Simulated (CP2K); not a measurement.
# GFN2-xTB run of BSi2H6OF (SMILES B[Si](O)(F)[SiH3])

What is the vertical ionisation energy of BSi2H6OF at GFN2-xTB? 

The calculation is run with CP2K 2026.2.

3 further runs of the same task are left out: 1 that didn't finish, 2 set aside as unsound or not needed.

### 1 The system as given

BSi2H6OF: 11 atoms, total charge 0, spin state singlet. As SMILES, `B[Si](O)(F)[SiH3]`. The shape is that of a GFN2-xTB optimisation. This is one conformer, not always the lowest.

Bond lengths: B1–Si2 1.936 Å, Si2–O3 1.637 Å, Si2–F4 1.645 Å, Si2–Si5 2.331 Å, B1–H6 1.169 Å, B1–H7 1.168 Å, O3–H8 0.954 Å, Si5–H9 1.469 Å, Si5–H10 1.470 Å, Si5–H11 1.467 Å. Some angles: B1–Si2–O3 111.2°, B1–Si2–F4 113.2°, B1–Si2–Si5 116.6°, O3–Si2–F4 102.2°, O3–Si2–Si5 110.1°, F4–Si2–Si5 102.4°, Si2–B1–H6 121.1°, Si2–B1–H7 121.6°, Si2–O3–H8 122.2°, Si2–Si5–H9 111.7°.

### 2 The energy at GFN2-xTB

qs.inp reads:

```
&FORCE_EVAL
  METHOD Quickstep
  &DFT
    CHARGE 0
    MULTIPLICITY 1
    &QS
      METHOD XTB
      EPS_DEFAULT 1.0E-10
      &XTB
        GFN_TYPE TBLITE
        &TBLITE
          METHOD GFN2
        &END TBLITE
        CHECK_ATOMIC_CHARGES F
      &END XTB
    &END QS
    &POISSON
      PERIODIC NONE
      POISSON_SOLVER ANALYTIC
    &END POISSON
    # SCF settings
    &SCF
      SCF_GUESS ATOMIC
      EPS_SCF 1.0E-06
      MAX_SCF 150
      ADDED_MOS 8
      &DIAGONALIZATION
        ALGORITHM STANDARD
      &END DIAGONALIZATION
      &MIXING
        METHOD DIRECT_P_MIXING
        ALPHA 0.4
      &END MIXING
      &SMEAR ON
        METHOD FERMI_DIRAC
        ELECTRONIC_TEMPERATURE [K] 300
      &END SMEAR
    &END SCF
    &PRINT
      &MOMENTS
        PERIODIC F
        REFERENCE COM
        MAX_MOMENT 1
      &END MOMENTS
      &MO ON
        ENERGIES T
        OCCUPATION_NUMBERS T
        NDIGITS 6
        &EACH
          QS_SCF 0
        &END EACH
        ADD_LAST NUMERIC
      &END MO
      &HIRSHFELD OFF
      &END HIRSHFELD
    &END PRINT
  &END DFT
  # atoms, cell and kinds
  &SUBSYS
    # box in angstrom
    &CELL
      ABC [angstrom] 21.5 19.9 19.5
      PERIODIC NONE
    &END CELL
    &COORD
      B     -2.022350     0.328480     0.445250
      Si    -0.327400    -0.554130     0.133920
      O      0.189060    -1.332190     1.478090
      F     -0.425960    -1.779050    -0.960180
      Si     1.389190     0.759620    -0.739260
      H     -2.807370     0.448480    -0.413130
      H     -2.243670     0.891990     1.444060
      H      0.848270    -2.020890     1.445930
      H      1.698520     1.899550     0.133540
      H      2.656470     0.037010    -0.918190
      H      1.045250     1.321130    -2.050020
    &END COORD
    &TOPOLOGY
      &CENTER_COORDINATES
      &END CENTER_COORDINATES
    &END TOPOLOGY
  &END SUBSYS
&END FORCE_EVAL

&GLOBAL
  PROJECT qs
  RUN_TYPE ENERGY
  PRINT_LEVEL MEDIUM
&END GLOBAL
```

Launch:

```bash
$ OMP_NUM_THREADS=1 cp2k.psmp qs.inp > qs.out
```

The log of the run:

```text
CP2K| version string:                                       CP2K version 2026.2
[...]
 GLOBAL| Method name                                                        CP2K
[...]
 GLOBAL| Run type                                                         ENERGY
[...]
                             - Atoms:                                         11
[...]
                             - Spherical basis functions:                     36
[...]
 Number of electrons:                                                         30
[...]
  *** SCF run converged in    19 steps ***
[...]
  Fermi energy:                                                -0.32187654102148
[...]
 TB_DIPOLE| Moment [Debye]          0.88862951       0.93158712       0.48829744
 TB_DIPOLE| Derivative [a.u.]       0.00000000       0.00000000       0.00000000
[...]
 ENERGY| Total FORCE_EVAL ( QS ) energy [hartree]            -16.624042490180692
[...]
```

Wall time 1.3 s (1 thread of Intel Xeon Platinum 8488C (Sapphire Rapids), shared host); peak memory 0.19 GiB.

### 3 The doublet cation at the same level

job.inp reads:

```
&GLOBAL
   PROJECT_NAME job
   RUN_TYPE ENERGY
   PRINT_LEVEL MEDIUM
&END

&FORCE_EVAL
   METHOD Quickstep
   &DFT
      CHARGE 1
      MULTIPLICITY 2
      UKS T
      &QS
         METHOD XTB
         EPS_DEFAULT 1.0E-10
         &XTB
            GFN_TYPE TBLITE
            &TBLITE
               METHOD GFN2
            &END
            CHECK_ATOMIC_CHARGES F
         &END
      &END
      &POISSON
         PERIODIC NONE
         POISSON_SOLVER ANALYTIC
      &END
      &SCF
         SCF_GUESS ATOMIC
         EPS_SCF 1.0E-06
         MAX_SCF 150
         ADDED_MOS 8
         &DIAGONALIZATION
            ALGORITHM STANDARD
         &END
         &MIXING
            METHOD DIRECT_P_MIXING
            ALPHA 0.4
         &END
      &END
      &PRINT
         &MOMENTS
            PERIODIC F
            REFERENCE COM
            MAX_MOMENT 1
         &END
         &MO ON
            ENERGIES T
            OCCUPATION_NUMBERS T
            NDIGITS 6
            &EACH
               QS_SCF 0
            &END
            ADD_LAST NUMERIC
         &END
         &HIRSHFELD OFF
         &END
      &END
   &END
   &SUBSYS
      &CELL
         ABC 21.5 19.9 19.5
         PERIODIC NONE
      &END
      &COORD
         B     -2.022350     0.328480     0.445250
         Si    -0.327400    -0.554130     0.133920
         O      0.189060    -1.332190     1.478090
         F     -0.425960    -1.779050    -0.960180
         Si     1.389190     0.759620    -0.739260
         H     -2.807370     0.448480    -0.413130
         H     -2.243670     0.891990     1.444060
         H      0.848270    -2.020890     1.445930
         H      1.698520     1.899550     0.133540
         H      2.656470     0.037010    -0.918190
         H      1.045250     1.321130    -2.050020
      &END
      &TOPOLOGY
         &CENTER_COORDINATES
         &END
      &END
   &END
&END
```

Launch:

```bash
$ OMP_NUM_THREADS=1 cp2k.psmp -i job.inp -o job.out
```

The log of the run:

```text
CP2K| version string:                                       CP2K version 2026.2
[...]
 GLOBAL| Method name                                                        CP2K
[...]
 GLOBAL| Run type                                                         ENERGY
[...]
                             - Atoms:                                         11
[...]
                             - Spherical basis functions:                     36
[...]
 Number of electrons:                                                         15
[...]
  *** SCF run converged in    19 steps ***
[...]
  Fermi energy:                                                -0.56022090554755
[...]
 TB_DIPOLE| Moment [Debye]          1.45492500       3.59597033       0.18021296
 TB_DIPOLE| Derivative [a.u.]       0.00000000       0.00000000       0.00000000
[...]
 ENERGY| Total FORCE_EVAL ( QS ) energy [hartree]            -16.169472842071109
[...]
```

Run time: 1.3 s. Hardware: 1 thread of Intel Xeon Platinum 8488C (Sapphire Rapids), shared host; peak memory 0.19 GiB.

### 4 Outcome

At GFN2-xTB:

| quantity | value |
| --- | --- |
| singlet BSi2H6OF: total energy | -16.62404 Eh |
| singlet BSi2H6OF: dipole moment (from atomic charges alone) | 1.38 D |
| singlet BSi2H6OF: HOMO energy | -9.62 eV |
| singlet BSi2H6OF: LUMO energy | -7.90 eV |
| singlet BSi2H6OF: HOMO–LUMO gap | 1.72 eV |
| doublet cation: total energy | -16.16947 Eh |
| doublet cation: HOMO energy (highest over α and β) | -15.35 eV |
| doublet cation: LUMO energy (lowest over α and β) | -15.13 eV |
| vertical ionisation energy (to the doublet cation) | 12.369 eV |

What this shows: The vertical ionisation energy comes to 12.37 eV (285 kcal/mol). xTB total energies overstate such differences by several eV unless an empirical shift is taken off; none is applied here. The dipole (singlet BSi2H6OF) comes from point charges on the atoms alone, without atomic dipoles, so it is partial.
